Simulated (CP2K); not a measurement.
# CH2FNSi (SMILES FC1=N[SiH2]1) at 3 levels

Aim: a comparison of 3 runs (BLYP-D3(BJ)/DZVP-MOLOPT-SR-GTH, PBE/DZVP-MOLOPT-SR-GTH, PBE/TZV2P-MOLOPT-PBE-GTH) of CH2FNSi. 

Program for the calculation: CP2K 2026.2.

### 1 Starting point

CH2FNSi: 6 atoms, total charge 0, spin state singlet. SMILES: `FC1=N[SiH2]1`. The shape is that of a PBE0-D4/def2-TZVP optimisation.

Bond lengths: F1–C2 1.313 Å, C2–N3 1.261 Å, C2–Si4 1.766 Å, N3–Si4 1.801 Å, Si4–H5 1.477 Å, Si4–H6 1.477 Å. Angles: F1–C2–N3 128.8°, F1–C2–Si4 160.4°, N3–C2–Si4 70.8°, C2–N3–Si4 67.8°, C2–Si4–N3 41.4°, C2–Si4–H5 122.2°, C2–Si4–H6 122.2°, N3–Si4–H5 118.8°, N3–Si4–H6 118.8°, H5–Si4–H6 113.7°.

### 2 The energy at BLYP-D3(BJ)/DZVP-MOLOPT-SR-GTH (core potential) (run 1)

molecule.xyz

```xyz
6

F      1.423100    -1.608300     0.851500
C      0.513000    -0.815400     0.333600
N     -0.624100    -1.110900    -0.124500
Si    -0.284400     0.654600    -0.233900
H      0.001700     1.243400    -1.557500
H     -0.987300     1.572700     0.684600
```

job.inp

```
&GLOBAL
  PROJECT job
  RUN_TYPE ENERGY
  PRINT_LEVEL MEDIUM
&END

&FORCE_EVAL
  METHOD QS
  &DFT
    BASIS_SET_FILE_NAME BASIS_MOLOPT
    POTENTIAL_FILE_NAME GTH_POTENTIALS
    CHARGE 0
    MULTIPLICITY 1
    # Quickstep
    &QS
      METHOD GPW
      EPS_DEFAULT 1.0E-10
    &END
    # plane-wave cutoff in Ry
    &MGRID
      CUTOFF 400
      REL_CUTOFF 50
      NGRIDS 4
    &END
    &POISSON
      PERIODIC NONE
      POISSON_SOLVER WAVELET
    &END
    # SCF settings
    &SCF
      SCF_GUESS ATOMIC
      EPS_SCF 1.0E-06
      MAX_SCF 80
      ADDED_MOS 3
      &DIAGONALIZATION
        ALGORITHM STANDARD
      &END
      &MIXING
        METHOD PULAY_MIXING
        ALPHA 0.2
        NBUFFER 4
      &END
    &END
    # exchange and correlation
    &XC
      &XC_FUNCTIONAL BLYP
      &END
      &VDW_POTENTIAL
        POTENTIAL_TYPE PAIR_POTENTIAL
        &PAIR_POTENTIAL
          TYPE DFTD3(BJ)
          PARAMETER_FILE_NAME dftd3.dat
          REFERENCE_FUNCTIONAL BLYP
          R_CUTOFF 15
        &END
      &END
    &END
    &PRINT
      &MOMENTS
        PERIODIC F
        REFERENCE COM
        MAX_MOMENT 1
      &END
      &MO ON
        ENERGIES T
        OCCUPATION_NUMBERS T
        NDIGITS 6
        &EACH
          QS_SCF 0
        &END
        ADD_LAST NUMERIC
      &END
      &HIRSHFELD OFF
      &END
    &END
  &END
  # atoms, cell and kinds
  &SUBSYS
    &CELL
      ABC [angstrom] 13.2 13.2 13.2
      PERIODIC NONE
    &END
    &TOPOLOGY
      COORD_FILE_NAME molecule.xyz
      COORD_FILE_FORMAT XYZ
      &CENTER_COORDINATES
      &END
    &END
    &KIND F
      BASIS_SET DZVP-MOLOPT-SR-GTH-q7
      POTENTIAL GTH-BLYP-q7
    &END
    &KIND C
      BASIS_SET DZVP-MOLOPT-SR-GTH-q4
      POTENTIAL GTH-BLYP-q4
    &END
    &KIND N
      BASIS_SET DZVP-MOLOPT-SR-GTH-q5
      POTENTIAL GTH-BLYP-q5
    &END
    &KIND Si
      BASIS_SET DZVP-MOLOPT-SR-GTH-q4
      POTENTIAL GTH-BLYP-q4
    &END
    &KIND H
      BASIS_SET DZVP-MOLOPT-SR-GTH-q1
      POTENTIAL GTH-BLYP-q1
    &END
  &END
&END
```

On the command line:

```console
OMP_NUM_THREADS=1 cp2k.psmp -i job.inp -o job.out
```

The log of the run:

```text
CP2K| version string:                                       CP2K version 2026.2
[...]
 GLOBAL| Method name                                                        CP2K
[...]
 GLOBAL| Run type                                                         ENERGY
[...]
 DFT| Spin restricted Kohn-Sham (RKS) calculation                            RKS
 DFT| Multiplicity                                                             1
[...]
 DFT| Charge                                                                   0
[...]
 FUNCTIONAL| BECKE88:
 FUNCTIONAL| LYP:
[...]
 QS| Method:                                                                 GPW
[...]
 QS| Density cutoff [a.u.]:                                                200.0
[...]
 QS| Relative density cutoff [a.u.]:                                        25.0
[...]
                             - Atoms:                                          6
[...]
                             - Spherical basis functions:                     62
[...]
 Number of electrons:                                                         22
[...]
     1 NoMix/Diag. 0.20E+00    3.8     1.16800906       -44.5623994507 -4.46E+01
[...]
  *** SCF run converged in    45 steps ***
[...]
  Overlap energy of the core charge distribution:               0.00000057830293
  Self energy of the core charge distribution:               -116.00141865413434
  Core Hamiltonian energy:                                     32.84082022100558
  Hartree energy:                                              49.05064685775886
  Exchange-correlation energy:                                -10.72415400802344
  Dispersion energy:                                           -0.00845024587976
  Total energy:                                               -44.84255525097017
[...]
 ENERGY| Total FORCE_EVAL ( QS ) energy [hartree]            -44.842555250970172
[...]
```

Run time: 2.7 min. Hardware: 1 thread of Arm Neoverse V1, shared host; peak memory 2.1 GiB.

### 3 A single-point energy at PBE/DZVP-MOLOPT-SR-GTH (core potential) (run 2)

qs.inp

```
&FORCE_EVAL
    METHOD QUICKSTEP
    &DFT
        BASIS_SET_FILE_NAME BASIS_MOLOPT
        POTENTIAL_FILE_NAME GTH_POTENTIALS
        CHARGE 0
        MULTIPLICITY 1
        ! Quickstep
        &QS
            METHOD GPW
            EPS_DEFAULT 1.0E-10
        &END QS
        &MGRID
            CUTOFF 400
            REL_CUTOFF 50
            NGRIDS 4
        &END MGRID
        &POISSON
            PERIODIC NONE
            POISSON_SOLVER WAVELET
        &END POISSON
        ! SCF settings
        &SCF
            SCF_GUESS ATOMIC
            EPS_SCF 1.0E-06
            MAX_SCF 50
            &OT ON
                MINIMIZER DIIS
                PRECONDITIONER FULL_ALL
            &END OT
            &OUTER_SCF
                EPS_SCF 1.0E-06
                MAX_SCF 8
            &END OUTER_SCF
        &END SCF
        &XC
            &XC_FUNCTIONAL PBE
            &END XC_FUNCTIONAL
        &END XC
        ! extra output
        &PRINT
            &MOMENTS
                PERIODIC F
                REFERENCE COM
                MAX_MOMENT 1
            &END MOMENTS
            &MO_CUBES
                NLUMO 3
                NHOMO -1
                WRITE_CUBE F
            &END MO_CUBES
            &HIRSHFELD OFF
            &END HIRSHFELD
        &END PRINT
    &END DFT
    &SUBSYS
        ! vacuum box
        &CELL
            ABC [angstrom] 13.2 13.2 13.2
            PERIODIC NONE
        &END CELL
        &COORD
            F      1.423100    -1.608300     0.851500
            C      0.513000    -0.815400     0.333600
            N     -0.624100    -1.110900    -0.124500
            Si    -0.284400     0.654600    -0.233900
            H      0.001700     1.243400    -1.557500
            H     -0.987300     1.572700     0.684600
        &END COORD
        &TOPOLOGY
            &CENTER_COORDINATES
            &END CENTER_COORDINATES
        &END TOPOLOGY
        &KIND F
            BASIS_SET DZVP-MOLOPT-SR-GTH-q7
            POTENTIAL GTH-PBE-q7
        &END KIND
        &KIND C
            BASIS_SET DZVP-MOLOPT-SR-GTH-q4
            POTENTIAL GTH-PBE-q4
        &END KIND
        &KIND N
            BASIS_SET DZVP-MOLOPT-SR-GTH-q5
            POTENTIAL GTH-PBE-q5
        &END KIND
        &KIND Si
            BASIS_SET DZVP-MOLOPT-SR-GTH-q4
            POTENTIAL GTH-PBE-q4
        &END KIND
        &KIND H
            BASIS_SET DZVP-MOLOPT-SR-GTH-q1
            POTENTIAL GTH-PBE-q1
        &END KIND
    &END SUBSYS
&END FORCE_EVAL

&GLOBAL
    PROJECT_NAME qs
    RUN_TYPE ENERGY
    PRINT_LEVEL MEDIUM
&END GLOBAL
```

On the command line:

```console
OMP_NUM_THREADS=1 cp2k.psmp qs.inp > qs.out
```

The log of the run:

```text
CP2K| version string:                                       CP2K version 2026.2
[...]
 GLOBAL| Method name                                                        CP2K
[...]
 GLOBAL| Run type                                                         ENERGY
[...]
 DFT| Spin restricted Kohn-Sham (RKS) calculation                            RKS
 DFT| Multiplicity                                                             1
[...]
 DFT| Charge                                                                   0
[...]
 FUNCTIONAL| PBE:
 QS| Method:                                                                 GPW
[...]
 QS| Density cutoff [a.u.]:                                                200.0
[...]
 QS| Relative density cutoff [a.u.]:                                        25.0
[...]
                             - Atoms:                                          6
[...]
                             - Spherical basis functions:                     62
[...]
 Number of electrons:                                                         22
[...]
     1 OT DIIS     0.15E+00    4.2     0.21804693       -43.0901205683 -4.31E+01
[...]
    24 OT DIIS     0.15E+00    3.4     0.00000089       -44.8985925964 -5.05E-11
  *** SCF run converged in    24 steps ***
[...]
  Overlap energy of the core charge distribution:               0.00000061334357
  Self energy of the core charge distribution:               -115.57699983475327
  Core Hamiltonian energy:                                     32.72476894244604
  Hartree energy:                                              48.73694088120868
  Exchange-correlation energy:                                -10.78330319861322
  Total energy:                                               -44.89859259636819
[...]
 HOMO - LUMO gap [eV] :    4.410723
 ENERGY| Total FORCE_EVAL ( QS ) energy [hartree]            -44.898592596368189
[...]
```

It took 87 s on 1 thread of Arm Neoverse V1, shared host; peak memory 1.4 GiB.

### 4 The energy at PBE/TZV2P-MOLOPT-PBE-GTH (core potential) (run 3)

gas.inp

```
&GLOBAL
  PROJECT_NAME gas
  RUN_TYPE ENERGY
  PRINT_LEVEL MEDIUM
&END GLOBAL

&FORCE_EVAL
  METHOD Quickstep
  &DFT
    BASIS_SET_FILE_NAME BASIS_MOLOPT_UZH
    POTENTIAL_FILE_NAME POTENTIAL_UZH
    &QS
      METHOD GPW
      EPS_DEFAULT 1.0E-10
    &END QS
    &MGRID
      CUTOFF 400
      REL_CUTOFF 50
      NGRIDS 4
    &END MGRID
    &POISSON
      PERIODIC NONE
      POISSON_SOLVER WAVELET
    &END POISSON
    &SCF
      SCF_GUESS ATOMIC
      EPS_SCF 1.0E-06
      MAX_SCF 30
      &OT
        MINIMIZER DIIS
        PRECONDITIONER FULL_ALL
      &END OT
      &OUTER_SCF
        EPS_SCF 1.0E-06
        MAX_SCF 8
      &END OUTER_SCF
    &END SCF
    &XC
      &XC_FUNCTIONAL PBE
      &END XC_FUNCTIONAL
    &END XC
    &PRINT
      &MOMENTS
        PERIODIC F
        REFERENCE COM
        MAX_MOMENT 1
      &END MOMENTS
      &MO_CUBES
        NLUMO 3
        NHOMO -1
        WRITE_CUBE F
      &END MO_CUBES
      &HIRSHFELD OFF
      &END HIRSHFELD
    &END PRINT
  &END DFT
  &SUBSYS
    &CELL
      ABC 13.2 13.2 13.2
      PERIODIC NONE
    &END CELL
    &COORD
      F      1.423100    -1.608300     0.851500
      C      0.513000    -0.815400     0.333600
      N     -0.624100    -1.110900    -0.124500
      Si    -0.284400     0.654600    -0.233900
      H      0.001700     1.243400    -1.557500
      H     -0.987300     1.572700     0.684600
    &END COORD
    &TOPOLOGY
      &CENTER_COORDINATES
      &END CENTER_COORDINATES
    &END TOPOLOGY
    &KIND F
      BASIS_SET TZV2P-MOLOPT-PBE-GTH-q7
      POTENTIAL GTH-PBE-q7
    &END KIND
    &KIND C
      BASIS_SET TZV2P-MOLOPT-PBE-GTH-q4
      POTENTIAL GTH-PBE-q4
    &END KIND
    &KIND N
      BASIS_SET TZV2P-MOLOPT-PBE-GTH-q5
      POTENTIAL GTH-PBE-q5
    &END KIND
    &KIND Si
      BASIS_SET TZV2P-MOLOPT-PBE-GTH-q4
      POTENTIAL GTH-PBE-q4
    &END KIND
    &KIND H
      BASIS_SET TZV2P-MOLOPT-PBE-GTH-q1
      POTENTIAL GTH-PBE-q1
    &END KIND
  &END SUBSYS
&END FORCE_EVAL
```

On the command line:

```console
OMP_NUM_THREADS=1 cp2k.psmp -i gas.inp > gas.out 2>&1
```

The log of the run:

```text
CP2K| version string:                                       CP2K version 2026.2
[...]
 GLOBAL| Method name                                                        CP2K
[...]
 GLOBAL| Run type                                                         ENERGY
[...]
 DFT| Spin restricted Kohn-Sham (RKS) calculation                            RKS
 DFT| Multiplicity                                                             1
[...]
 DFT| Charge                                                                   0
[...]
 FUNCTIONAL| PBE:
 QS| Method:                                                                 GPW
[...]
 QS| Density cutoff [a.u.]:                                                200.0
[...]
 QS| Relative density cutoff [a.u.]:                                        25.0
[...]
                             - Atoms:                                          6
[...]
                             - Spherical basis functions:                    144
[...]
 Number of electrons:                                                         22
[...]
     1 OT DIIS     0.15E+00    4.5     0.11727188       -43.2374788783 -4.32E+01
[...]
    23 OT DIIS     0.15E+00    3.7     0.00000067       -44.9068555190 -7.42E-11
  *** SCF run converged in    23 steps ***
[...]
  Overlap energy of the core charge distribution:               0.00000061713539
  Self energy of the core charge distribution:               -115.60351110493662
  Core Hamiltonian energy:                                     32.68097560544270
  Hartree energy:                                              48.79526828118115
  Exchange-correlation energy:                                -10.77958891780908
  Total energy:                                               -44.90685551898645
[...]
 HOMO - LUMO gap [eV] :    4.348525
 ENERGY| Total FORCE_EVAL ( QS ) energy [hartree]            -44.906855518986447
[...]
```

Run time: 91 s. Hardware: 1 thread of Arm Neoverse V1, shared host; peak memory 1.4 GiB.

### 5 Overview of the runs

| run | level | core potential | iteration cap | energy (Eh) | dipole moment (D) | HOMO energy (eV) | LUMO energy (eV) | wall time |
| --- | --- | --- | --- | --- | --- | --- | --- | --- |
| 1 | BLYP-D3(BJ)/DZVP-MOLOPT-SR-GTH (core potential) | GTH-BLYP | 80 | -44.842555 | 2.61 | -6.08 | -1.65 | 2.7 min |
| 2 | PBE/DZVP-MOLOPT-SR-GTH (core potential) | GTH-PBE | 50 | -44.898593 | 2.51 | -6.23 | -1.82 | 87 s |
| 3 | PBE/TZV2P-MOLOPT-PBE-GTH (core potential) | GTH-PBE | 30 | -44.906856 | 2.50 | -6.30 | -1.96 | 91 s |

### 6 Summary of results

| quantity | value |
| --- | --- |
| run 3: total energy | -44.90686 Eh |
| run 3: dipole moment | 2.50 D |
| run 3: HOMO energy | -6.30 eV |
| run 3: LUMO energy | -1.96 eV |
| run 3: HOMO–LUMO gap | 4.35 eV |

The dipole moment (its size) runs from 2.50 D (PBE/TZV2P-MOLOPT-PBE-GTH) to 2.61 D (BLYP-D3(BJ)/DZVP-MOLOPT-SR-GTH). The two ends differ in method and basis. The HOMO–LUMO gap runs from 4.35 eV (PBE/TZV2P-MOLOPT-PBE-GTH) to 4.43 eV (BLYP-D3(BJ)/DZVP-MOLOPT-SR-GTH). Totals of different functionals can't be ranked against each other. All runs together took 5.6 min, the longest 2.7 min.
